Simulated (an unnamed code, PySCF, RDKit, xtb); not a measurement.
# CH3AlFLiO: a search for the lowest isomer, part 2 of 3

Only the formula CH3AlFLiO is given. Aim: find the structure of lowest free energy at 298.15 K, then its properties.

xtb, the unnamed code and PySCF; isolated molecules.

## Step 6: Refinement at B3LYP/6-31G*

3 candidates are relaxed at B3LYP/6-31G* (chosen among the lowest in one piece). The first, c736a:

input.yaml reads:

```yaml
crystal:
  periodic: [false, false, false]
  atoms:
    - {symbol: C, position_ang: [-0.723711, -0.950508, -0.467216]}
    - {symbol: Al, position_ang: [-1.756194, 0.747209, -0.286172]}
    - {symbol: F, position_ang: [-2.955160, 0.907182, -1.445444]}
    - {symbol: Li, position_ang: [-1.679764, 3.246631, 1.702434]}
    - {symbol: O, position_ang: [-1.554619, 1.929163, 0.834527]}
    - {symbol: H, position_ang: [-0.953879, -1.414094, -1.426455]}
    - {symbol: H, position_ang: [0.352746, -0.791117, -0.411597]}
    - {symbol: H, position_ang: [-0.978977, -1.665823, 0.314880]}
basis:
  gaussian: {orbitals: 6-31G_st_-spherical.json}
hamiltonian: {xc: {name: B3LYP}}
scf: {lower_state_search: "off"}
relax: {f_tol: 0.003}
```

The basis set 6-31G* is read from a file made from the Basis Set Exchange's data (not shown).

The run is started by

```sh
$ dft run input.yaml --threads 2 --pin off --max-ram 4350MiB --events-out events.jsonl --progress --plain --runs-dir runs
```

What it wrote:

```text
Warning: RAYON_NUM_THREADS=2 ignored (pool sized by the plan → 2); use --threads N
The last accepted step is kept in runs//last_step.txt (removed where the run ends without a failure and the disk answers)
Functional definition: B3LYP
  name "B3LYP"
  parameter a0 = 0.2
  parameter ax = 0.72
  parameter ac = 0.81
  exchange = (1 - a0 - ax)*slater_x + ax*b88_x + a0*exact_x
  correlation = (1 - ac)*vwn_rpa_c + ac*lyp_c
these checks for a lower state are left out or cut short: stability, starts, cluster_reference, orbital_swaps, neighbouring_geometries, increment
856 factors; integrals over basis functions are off by at most 4.2e-4 eV
mean field evaluation 1: about -12641.1491 eV, gradient 8.8e1 eV
mean field evaluation 2: about -12520.7303 eV, gradient 1.9e2 eV
mean field evaluation 4: about -12655.7135 eV, gradient 1.7e1 eV
mean field evaluation 8: about -12656.2354 eV, gradient 5.1e-1 eV
mean field evaluation 16: about -12656.2711 eV, gradient 6.8e-6 eV
mean field -12656.27110198 eV, -465.1093842693 hartree, gradient 8.0e-6 eV, S^2 0.000000; 0 other end points of the search recorded, 0 dependent functions left out
the calculation of the forces begins
reference -12656.27139696 eV, -465.1093951093 hartree; 21, 21 occupied and 59, 59 virtual orbitals, 856 factors
relax step   1: F+E_penalty+E_count = -12656.27110198 eV  Δ(F+E_penalty+E_count) = +0.000e0 eV  max|allowed force component| = 1.246e0 eV/Å  Δτ_max = 0.0000 Å  (15 SCF iters, accepted)
these checks for a lower state are left out or cut short: stability, starts, cluster_reference, orbital_swaps, neighbouring_geometries, increment
856 factors; integrals over basis functions are off by at most 4.3e-4 eV
mean field -12656.32159953 eV, -465.1112400197 hartree, gradient 2.0e-6 eV, S^2 0.000000; 0 other end points of the search recorded, 0 dependent functions left out
the calculation of the forces begins
reference -12656.32189440 eV, -465.1112508562 hartree; 21, 21 occupied and 59, 59 virtual orbitals, 856 factors
relax step   2: F+E_penalty+E_count = -12656.32159953 eV  Δ(F+E_penalty+E_count) = -5.050e-2 eV  max|allowed force component| = 5.912e-1 eV/Å  Δτ_max = 0.0340 Å  (21 SCF iters, accepted)
these checks for a lower state are left out or cut short: stability, starts, cluster_reference, orbital_swaps, neighbouring_geometries, increment
856 factors; integrals over basis functions are off by at most 4.3e-4 eV
mean field evaluation 32: about -12656.3365 eV, gradient 1.7e-6 eV
mean field -12656.33649424 eV, -465.1117873904 hartree, gradient 1.7e-6 eV, S^2 0.000000; 0 other end points of the search recorded, 0 dependent functions left out
the calculation of the forces begins
reference -12656.33678869 eV, -465.1117982112 hartree; 21, 21 occupied and 59, 59 virtual orbitals, 856 factors
relax step   3: F+E_penalty+E_count = -12656.33649424 eV  Δ(F+E_penalty+E_count) = -1.489e-2 eV  max|allowed force component| = 4.944e-2 eV/Å  Δτ_max = 0.0316 Å  (21 SCF iters, accepted)
[... from here on, the SCF cycles and remarks between the steps are left out ...]
relax step   4: F+E_penalty+E_count = -12656.33616579 eV  Δ(F+E_penalty+E_count) = +3.285e-4 eV  max|allowed force component| = 6.776e-2 eV/Å  Δτ_max = 0.0204 Å  (21 SCF iters, rejected (line search))
relax step   5: F+E_penalty+E_count = -12656.33679305 eV  Δ(F+E_penalty+E_count) = -2.988e-4 eV  max|allowed force component| = 2.407e-2 eV/Å  Δτ_max = 0.0102 Å  (14 SCF iters, accepted)
relax step   6: F+E_penalty+E_count = -12656.33712804 eV  Δ(F+E_penalty+E_count) = -3.350e-4 eV  max|allowed force component| = 6.460e-3 eV/Å  Δτ_max = 0.0297 Å  (21 SCF iters, accepted)
relax step   7: F+E_penalty+E_count = -12656.33303193 eV  Δ(F+E_penalty+E_count) = +4.096e-3 eV  max|allowed force component| = 2.992e-1 eV/Å  Δτ_max = 0.1487 Å  (18 SCF iters, rejected (line search))
relax step   8: F+E_penalty+E_count = -12656.33733403 eV  Δ(F+E_penalty+E_count) = -2.060e-4 eV  max|allowed force component| = 2.845e-2 eV/Å  Δτ_max = 0.0226 Å  (21 SCF iters, accepted)
relax step   9: F+E_penalty+E_count = -12656.33809543 eV  Δ(F+E_penalty+E_count) = -7.614e-4 eV  max|allowed force component| = 3.805e-2 eV/Å  Δτ_max = 0.0732 Å  (20 SCF iters, accepted)
relax step  10: F+E_penalty+E_count = -12656.33600575 eV  Δ(F+E_penalty+E_count) = +2.090e-3 eV  max|allowed force component| = 2.363e-1 eV/Å  Δτ_max = 0.0970 Å  (20 SCF iters, rejected (line search))
relax step  11: F+E_penalty+E_count = -12656.33432544 eV  Δ(F+E_penalty+E_count) = +3.770e-3 eV  max|allowed force component| = 1.770e-1 eV/Å  Δτ_max = 0.0485 Å  (21 SCF iters, rejected (line search))
relax step  12: F+E_penalty+E_count = -12656.33854567 eV  Δ(F+E_penalty+E_count) = -4.502e-4 eV  max|allowed force component| = 9.501e-3 eV/Å  Δτ_max = 0.0242 Å  (21 SCF iters, accepted)
relax step  13: F+E_penalty+E_count = -12656.33915936 eV  Δ(F+E_penalty+E_count) = -6.137e-4 eV  max|allowed force component| = 4.702e-2 eV/Å  Δτ_max = 0.0553 Å  (20 SCF iters, accepted)
relax step  14: F+E_penalty+E_count = -12656.33866693 eV  Δ(F+E_penalty+E_count) = +4.924e-4 eV  max|allowed force component| = 1.767e-1 eV/Å  Δτ_max = 0.0833 Å  (20 SCF iters, rejected (line search))
relax step  15: F+E_penalty+E_count = -12656.33917825 eV  Δ(F+E_penalty+E_count) = -1.890e-5 eV  max|allowed force component| = 1.164e-1 eV/Å  Δτ_max = 0.0354 Å  (20 SCF iters, accepted)
relax step  16: F+E_penalty+E_count = -12656.34001376 eV  Δ(F+E_penalty+E_count) = -8.355e-4 eV  max|allowed force component| = 2.614e-2 eV/Å  Δτ_max = 0.0372 Å  (21 SCF iters, accepted)
relax step  17: F+E_penalty+E_count = -12656.34023094 eV  Δ(F+E_penalty+E_count) = -2.172e-4 eV  max|allowed force component| = 1.018e-1 eV/Å  Δτ_max = 0.0619 Å  (20 SCF iters, accepted)
relax step  18: F+E_penalty+E_count = -12656.34042005 eV  Δ(F+E_penalty+E_count) = -1.891e-4 eV  max|allowed force component| = 6.462e-2 eV/Å  Δτ_max = 0.0186 Å  (21 SCF iters, accepted)
relax step  19: F+E_penalty+E_count = -12656.34117469 eV  Δ(F+E_penalty+E_count) = -7.546e-4 eV  max|allowed force component| = 1.034e-2 eV/Å  Δτ_max = 0.0240 Å  (22 SCF iters, accepted)
relax step  20: F+E_penalty+E_count = -12656.34144859 eV  Δ(F+E_penalty+E_count) = -2.739e-4 eV  max|allowed force component| = 2.402e-2 eV/Å  Δτ_max = 0.0369 Å  (21 SCF iters, accepted)
relax step  21: F+E_penalty+E_count = -12656.34145528 eV  Δ(F+E_penalty+E_count) = -6.684e-6 eV  max|allowed force component| = 9.941e-2 eV/Å  Δτ_max = 0.0699 Å  (20 SCF iters, accepted)
relax step  22: F+E_penalty+E_count = -12656.34179791 eV  Δ(F+E_penalty+E_count) = -3.426e-4 eV  max|allowed force component| = 3.488e-2 eV/Å  Δτ_max = 0.0135 Å  (14 SCF iters, accepted)
relax step  23: F+E_penalty+E_count = -12656.34194015 eV  Δ(F+E_penalty+E_count) = -1.422e-4 eV  max|allowed force component| = 1.876e-2 eV/Å  Δτ_max = 0.0128 Å  (14 SCF iters, accepted)
relax step  24: F+E_penalty+E_count = -12656.34210245 eV  Δ(F+E_penalty+E_count) = -1.623e-4 eV  max|allowed force component| = 7.197e-3 eV/Å  Δτ_max = 0.0331 Å  (21 SCF iters, accepted)
relax step  25: F+E_penalty+E_count = -12656.34010851 eV  Δ(F+E_penalty+E_count) = +1.994e-3 eV  max|allowed force component| = 1.999e-1 eV/Å  Δτ_max = 0.1266 Å  (20 SCF iters, rejected (line search))
relax step  26: F+E_penalty+E_count = -12656.34157632 eV  Δ(F+E_penalty+E_count) = +5.261e-4 eV  max|allowed force component| = 6.572e-2 eV/Å  Δτ_max = 0.0077 Å  (14 SCF iters, rejected (line search))
relax step  27: F+E_penalty+E_count = -12656.34212340 eV  Δ(F+E_penalty+E_count) = -2.096e-5 eV  max|allowed force component| = 1.442e-3 eV/Å  Δτ_max = 0.0037 Å  (13 SCF iters, accepted)
relax step  28: F+E_penalty+E_count = -12656.34217842 eV  Δ(F+E_penalty+E_count) = -5.501e-5 eV  max|allowed force component| = 6.003e-3 eV/Å  Δτ_max = 0.0181 Å  (21 SCF iters, accepted)
relax step  29: F+E_penalty+E_count = -12656.34214906 eV  Δ(F+E_penalty+E_count) = +2.935e-5 eV  max|allowed force component| = 5.179e-2 eV/Å  Δτ_max = 0.0586 Å  (20 SCF iters, rejected (line search))
relax step  30: F+E_penalty+E_count = -12656.34223591 eV  Δ(F+E_penalty+E_count) = -5.749e-5 eV  max|allowed force component| = 1.086e-2 eV/Å  Δτ_max = 0.0291 Å  (21 SCF iters, accepted)
relax step  31: F+E_penalty+E_count = -12656.34217955 eV  Δ(F+E_penalty+E_count) = +5.635e-5 eV  max|allowed force component| = 4.288e-2 eV/Å  Δτ_max = 0.0497 Å  (20 SCF iters, rejected (line search))
relax step  32: F+E_penalty+E_count = -12656.34226179 eV  Δ(F+E_penalty+E_count) = -2.588e-5 eV  max|allowed force component| = 6.314e-3 eV/Å  Δτ_max = 0.0174 Å  (21 SCF iters, accepted)
relax step  33: F+E_penalty+E_count = -12656.34224866 eV  Δ(F+E_penalty+E_count) = +1.313e-5 eV  max|allowed force component| = 1.062e-2 eV/Å  Δτ_max = 0.0146 Å  (13 SCF iters, rejected (line search))
relax step  34: F+E_penalty+E_count = -12656.34225538 eV  Δ(F+E_penalty+E_count) = +6.405e-6 eV  max|allowed force component| = 1.060e-2 eV/Å  Δτ_max = 0.0071 Å  (14 SCF iters, rejected (line search))
relax step  35: F+E_penalty+E_count = -12656.34226611 eV  Δ(F+E_penalty+E_count) = -4.322e-6 eV  max|allowed force component| = 2.742e-3 eV/Å  Δτ_max = 0.0034 Å  (13 SCF iters, accepted)
relax step  36: F+E_penalty+E_count = -12656.34227045 eV  Δ(F+E_penalty+E_count) = -4.336e-6 eV  max|allowed force component| = 4.299e-3 eV/Å  Δτ_max = 0.0112 Å  (13 SCF iters, accepted)
these checks for a lower state are left out or cut short: stability, starts, cluster_reference, orbital_swaps, neighbouring_geometries, increment
856 factors; integrals over basis functions are off by at most 4.1e-4 eV
mean field evaluation 256: about -12656.3423 eV, gradient 9.7e-3 eV
mean field -12656.34227100 eV, -465.1119996822 hartree, gradient 9.3e-6 eV, S^2 0.000000; 0 other end points of the search recorded, 0 dependent functions left out
the calculation of the forces begins
reference -12656.34256534 eV, -465.1120104993 hartree; 21, 21 occupied and 59, 59 virtual orbitals, 856 factors
relax step  37: F+E_penalty+E_count = -12656.34227100 eV  Δ(F+E_penalty+E_count) = -5.495e-7 eV  max|allowed force component| = 2.328e-3 eV/Å  Δτ_max = 0.0003 Å  (9 SCF iters, accepted)
Total energy: -12656.34256534 eV, -465.1120104993 hartree
Atom 0 at    -0.720593    -0.930109    -0.481170 Å, force     0.000320    -0.002313    -0.000404 eV/Å
Atom 1 at    -1.834151     0.670828    -0.241663 Å, force     0.001687    -0.000549     0.000200 eV/Å
Atom 2 at    -3.265749     0.641734    -1.114847 Å, force    -0.000850    -0.000126    -0.000452 eV/Å
Atom 3 at    -1.451800     3.414896     1.539955 Å, force     0.000198     0.000917     0.000642 eV/Å
Atom 4 at    -1.473141     1.993533     0.723149 Å, force    -0.000496    -0.000404    -0.000478 eV/Å
Atom 5 at    -0.450654    -1.068899    -1.536035 Å, force    -0.000785     0.000422     0.002328 eV/Å
Atom 6 at     0.206906    -0.878094     0.099658 Å, force    -0.001533    -0.000059    -0.000890 eV/Å
Atom 7 at    -1.260376    -1.835247    -0.174090 Å, force     0.001459     0.002111    -0.000945 eV/Å
Dipole moment:     0.331516     1.067470     0.802312 e Å
Checks for a lower state left out: stability, starts, cluster_reference, orbital_swaps, neighbouring_geometries, increment
```

Wall time 61 s (2 threads of Arm Neoverse V2, shared host).

Energy change by step (eV): 0.0000, -0.0505, -0.0654, -0.0651, -0.0657, -0.0660, -0.0619, -0.0662, -0.0670, -0.0649, -0.0632, -0.0674, -0.0681, -0.0676, -0.0681, -0.0689, -0.0691, -0.0693, -0.0701, -0.0703, -0.0704, -0.0707, -0.0708, -0.0710, -0.0690, -0.0705, -0.0710, -0.0711, -0.0710, -0.0711.

After the run. Bond lengths: C1–Al2 1.965 Å, Al2–F3 1.677 Å, Al2–O5 1.677 Å, Li4–O5 1.639 Å, C1–H6 1.098 Å, C1–H7 1.096 Å, C1–H8 1.098 Å. Angles: C1–Al2–F3 114.0°, C1–Al2–O5 126.2°, F3–Al2–O5 119.8°, Al2–O5–Li4 166.8°, Al2–C1–H6 111.1°, Al2–C1–H7 112.1°, Al2–C1–H8 111.0°, H6–C1–H7 107.9°, H6–C1–H8 106.6°, H7–C1–H8 107.9°.

## Step 7: After refinement

```
label     spin  r2SCAN-D4/def2-SVP (kcal/mol)  B3LYP/6-31G*, relaxed (kcal/mol)  time                   note
c736a  singlet                            0.0                               0.0  61 s                       
c723a  singlet                           44.1                              32.8  20 s                       
c741a  singlet                           45.3                              32.8  51 s  same minimum as c723a
```

c736a: Bond lengths: C1–Al2 1.965 Å, Al2–F3 1.677 Å, Al2–O5 1.677 Å, Li4–O5 1.639 Å, C1–H6 1.098 Å, C1–H7 1.096 Å, C1–H8 1.098 Å. Angles: C1–Al2–F3 114.0°, C1–Al2–O5 126.2°, F3–Al2–O5 119.8°, Al2–O5–Li4 166.8°, Al2–C1–H6 111.1°, Al2–C1–H7 112.1°, Al2–C1–H8 111.0°, H6–C1–H7 107.9°, H6–C1–H8 106.6°, H7–C1–H8 107.9°.

c723a: Bond lengths: Al2–F3 1.689 Å, C1–O5 1.426 Å, Al2–O5 1.879 Å, Li4–O5 1.762 Å, C1–H6 1.098 Å, C1–H7 1.098 Å, C1–H8 1.094 Å. Some angles: F3–Al2–O5 102.4°, C1–O5–Al2 125.7°, C1–O5–Li4 147.1°, Al2–O5–Li4 87.2°, O5–C1–H6 110.4°, O5–C1–H7 110.4°, O5–C1–H8 109.9°.

c741a: Bond lengths: Al2–F3 1.689 Å, C1–O5 1.426 Å, Al2–O5 1.879 Å, Li4–O5 1.762 Å, C1–H6 1.098 Å, C1–H7 1.094 Å, C1–H8 1.098 Å. Some angles: F3–Al2–O5 102.4°, C1–O5–Al2 125.7°, C1–O5–Li4 147.1°, Al2–O5–Li4 87.2°, O5–C1–H6 110.4°, O5–C1–H7 109.9°, O5–C1–H8 110.4°.

## Step 8: Are they minima? Harmonic frequencies

The lowest few in one piece go on as finalists. Harmonic vibrations at B3LYP/6-31G* test each finalist and give the zero-point energy and the thermal terms. The first, c736a:

input.yaml reads:

```yaml
crystal:
  periodic: [false, false, false]
  atoms:
    - {symbol: C, position_ang: [-0.720593, -0.930109, -0.481170]}
    - {symbol: Al, position_ang: [-1.834151, 0.670828, -0.241663]}
    - {symbol: F, position_ang: [-3.265749, 0.641734, -1.114847]}
    - {symbol: Li, position_ang: [-1.451800, 3.414896, 1.539955]}
    - {symbol: O, position_ang: [-1.473141, 1.993533, 0.723149]}
    - {symbol: H, position_ang: [-0.450654, -1.068899, -1.536035]}
    - {symbol: H, position_ang: [0.206906, -0.878094, 0.099658]}
    - {symbol: H, position_ang: [-1.260376, -1.835247, -0.174090]}
basis:
  gaussian:
    orbitals: 6-31G_st_-spherical.json
hamiltonian:
  xc: {name: B3LYP}
scf:
  lower_state_search: "off"
phonons: {}
```

The basis set 6-31G* is read from a file made from the Basis Set Exchange's data (not shown).

The run is started by

```sh
$ dft run input.yaml --threads 2 --pin off --max-ram 4350MiB --events-out events.jsonl --progress --plain --runs-dir runs
```

What it wrote, cut to the lines that bear on the results:

```text
Warning: RAYON_NUM_THREADS=2 ignored (pool sized by the plan → 2); use --threads N
Functional definition: B3LYP
  name "B3LYP"
[...]
854 factors; integrals over basis functions are off by at most 4.1e-4 eV
[...]
mean field -12656.34226501 eV, -465.1119994622 hartree, gradient 8.6e-6 eV, S^2 0.000000; 0 other end points of the search recorded, 0 dependent functions left out
[...]
Atom 6 at     0.206906    -0.878094     0.099658 Å, force    -0.001545    -0.000059    -0.000896 eV/Å
Atom 7 at    -1.260376    -1.835247    -0.174090 Å, force     0.001436     0.002136    -0.000947 eV/Å
Dipole moment:     0.331517     1.067471     0.802312 e Å
Vibrations: 52.37 56.97 61.01 194.32 258.39 281.97 556.14 689.60 709.30 749.29 858.42 1093.21 1272.73 1499.44 1499.70 3035.09 3099.46 3120.83 cm⁻¹, zero-point energy 1.183321 eV
Checks for a lower state left out: stability, starts, cluster_reference, orbital_swaps, neighbouring_geometries, increment
```

It took 55 s on 2 threads of Arm Neoverse V2, shared host.

## Step 9: Thermal terms of the finalists

At 298.15 K and 1 atm, ideal gas, rigid rotor and harmonic oscillator:

```
label                   SMILES     spin  point group  lowest mode (cm⁻¹)  zero-point (kcal/mol)  G − E (kcal/mol)
c736a    [Li][O][Al]([CH3])[F]  singlet           Cs                  52                   27.3               6.8
c723a  [Li][O]([CH3])[Al][F] ‡  singlet           Cs                  94                   29.0               9.6
```

‡ marks the bonded skeleton alone, with all bonds drawn single: no Lewis structure was assigned that passes a check against the bond lengths.

## Step 10: Last filter: a higher level

Single points at CCSD(T)/def2-TZVP on the refined geometries decide the order.

c736a, CCSD(T)/def2-TZVP:

input.yaml, as its differences from that of step 8:

```diff
@@ -12,8 +12,3 @@
 basis:
-  gaussian:
-    orbitals: 6-31G_st_-spherical.json
-hamiltonian:
-  xc: {name: B3LYP}
-scf:
-  lower_state_search: "off"
-phonons: {}
+  gaussian: {orbitals: def2-TZVP}
+correlation: {method: ccsd_t, frozen_orbitals: {O: 1, H: 0, Li: 0, F: 1, Al: 5, C: 1}}
```

The run is started by

```sh
$ dft run input.yaml --threads 2 --pin off --max-ram 4350MiB --events-out events.jsonl --progress --plain --runs-dir runs
```

What it wrote, cut to the lines that bear on the results:

```text
Warning: RAYON_NUM_THREADS=2 ignored (pool sized by the plan → 2); use --threads N
Functional definition: HF
  name "HF"
[...]
1131 factors; integrals over basis functions are off by at most 1.2e-3 eV
[...]
mean field -12614.42580359 eV, -463.5715979170 hartree, gradient 1.8e-6 eV, S^2 0.000000; 0 other end points of the search recorded, 0 dependent functions left out
8 core orbitals not correlated: weight in the atoms' cores, before any rotation towards them, 1.000 or more for the frozen orbitals, at most 0.000 for the correlated occupied ones
reference -12614.42580359 eV, -463.5715979170 hartree; 13, 13 occupied and 141, 141 virtual orbitals, 1131 factors
second order -21.27696905 eV of doubles, -0.00000000 eV of singles
cycle   1  -21.19412514 eV  change    8.3e-2 eV  update   1.1e-1
[...]
cycle  10  -21.76936704 eV  change   -2.3e-5 eV  update   1.4e-5
perturbative correction -0.71020663 eV, -0.0260996122 hartree
Total energy: -12636.90537726 eV, -464.3977070123 hartree
```

It took 33 s on 2 threads of Arm Neoverse V2, shared host; peak memory 1.3 GiB.

## Step 11: c723a at CCSD(T)/def2-TZVP

input.yaml reads:

```yaml
crystal:
  periodic: [false, false, false]
  atoms:
    - {symbol: C, position_ang: [0.288925, -1.187242, 0.455924]}
    - {symbol: Al, position_ang: [-2.292925, -0.564425, -0.825178]}
    - {symbol: F, position_ang: [-2.698748, -1.959850, 0.034593]}
    - {symbol: Li, position_ang: [-0.503705, 1.093326, -1.423534]}
    - {symbol: O, position_ang: [-0.477598, -0.338184, -0.396352]}
    - {symbol: H, position_ang: [1.138529, -1.614386, -0.092095]}
    - {symbol: H, position_ang: [0.678389, -0.620807, 1.311540]}
    - {symbol: H, position_ang: [-0.336608, -2.003981, 0.829145]}
basis:
  gaussian: {orbitals: def2-TZVP}
correlation: {method: ccsd_t, frozen_orbitals: {O: 1, H: 0, Li: 0, F: 1, Al: 5, C: 1}}
```

The run is started by

```sh
$ dft run input.yaml --threads 2 --pin off --max-ram 4350MiB --events-out events.jsonl --progress --plain --runs-dir runs
```

What it wrote, cut to the lines that bear on the results:

```text
Warning: RAYON_NUM_THREADS=2 ignored (pool sized by the plan → 2); use --threads N
Functional definition: HF
  name "HF"
[...]
1139 factors; integrals over basis functions are off by at most 1.1e-3 eV
[...]
mean field -12612.75004754 eV, -463.5100150179 hartree, gradient 2.5e-6 eV, S^2 0.000000; 0 other end points of the search recorded, 0 dependent functions left out
8 core orbitals not correlated: weight in the atoms' cores, before any rotation towards them, 1.000 or more for the frozen orbitals, at most 0.000 for the correlated occupied ones
reference -12612.75004754 eV, -463.5100150179 hartree; 13, 13 occupied and 141, 141 virtual orbitals, 1139 factors
second order -20.97648590 eV of doubles, -0.00000000 eV of singles
cycle   1  -21.07084869 eV  change   -9.4e-2 eV  update   1.1e-1
[...]
cycle  12  -21.70481540 eV  change   -4.0e-6 eV  update   3.0e-6
perturbative correction -0.71440060 eV, -0.0262537378 hartree
Total energy: -12635.16926354 eV, -464.3339060098 hartree
```

Wall time 35 s (2 threads of Arm Neoverse V2, shared host); peak memory 1.4 GiB.

## Step 12: Free energies and the winner

Energies in kcal/mol from c736a; G adds the thermal terms to the CCSD(T)/def2-TZVP energy. The columns left of the relaxed level are at the tight-binding geometries.

```
label                   SMILES     spin  GFN2-xTB  HF/STO-3G  r2SCAN-D4/def2-SVP  B3LYP/6-31G*  HF/def2-TZVP  MP2/def2-TZVP  CCSD(T)/def2-TZVP     G  share at equilibrium     T1
c736a    [Li][O][Al]([CH3])[F]  singlet       0.0        0.0                 0.0           0.0           0.0            0.0                0.0   0.0               100.0 %  0.013
c723a  [Li][O]([CH3])[Al][F] ‡  singlet      22.9       29.2                44.1          32.8          38.6           45.6               40.0  42.9               < 0.1 %  0.014
```

‡ marks the bonded skeleton alone, with all bonds drawn single: no Lewis structure was assigned that passes a check against the bond lengths.

Lowest found: c736a, `[Li][O][Al]([CH3])[F]`, a singlet of point group Cs. Bond lengths: C1–Al2 1.965 Å, Al2–F3 1.677 Å, Al2–O5 1.677 Å, Li4–O5 1.639 Å, C1–H6 1.098 Å, C1–H7 1.096 Å, C1–H8 1.098 Å. Angles: C1–Al2–F3 114.0°, C1–Al2–O5 126.2°, F3–Al2–O5 119.8°, Al2–O5–Li4 166.8°, Al2–C1–H6 111.1°, Al2–C1–H7 112.1°, Al2–C1–H8 111.0°, H6–C1–H7 107.9°, H6–C1–H8 106.6°, H7–C1–H8 107.9°.

```xyz
8

C    -0.7206   -0.9301   -0.4812
Al   -1.8342    0.6708   -0.2417
F    -3.2657    0.6417   -1.1148
Li   -1.4518    3.4149    1.5400
O    -1.4731    1.9935    0.7231
H    -0.4507   -1.0689   -1.5360
H     0.2069   -0.8781    0.0997
H    -1.2604   -1.8352   -0.1741
```

[end of part 2 of 3]
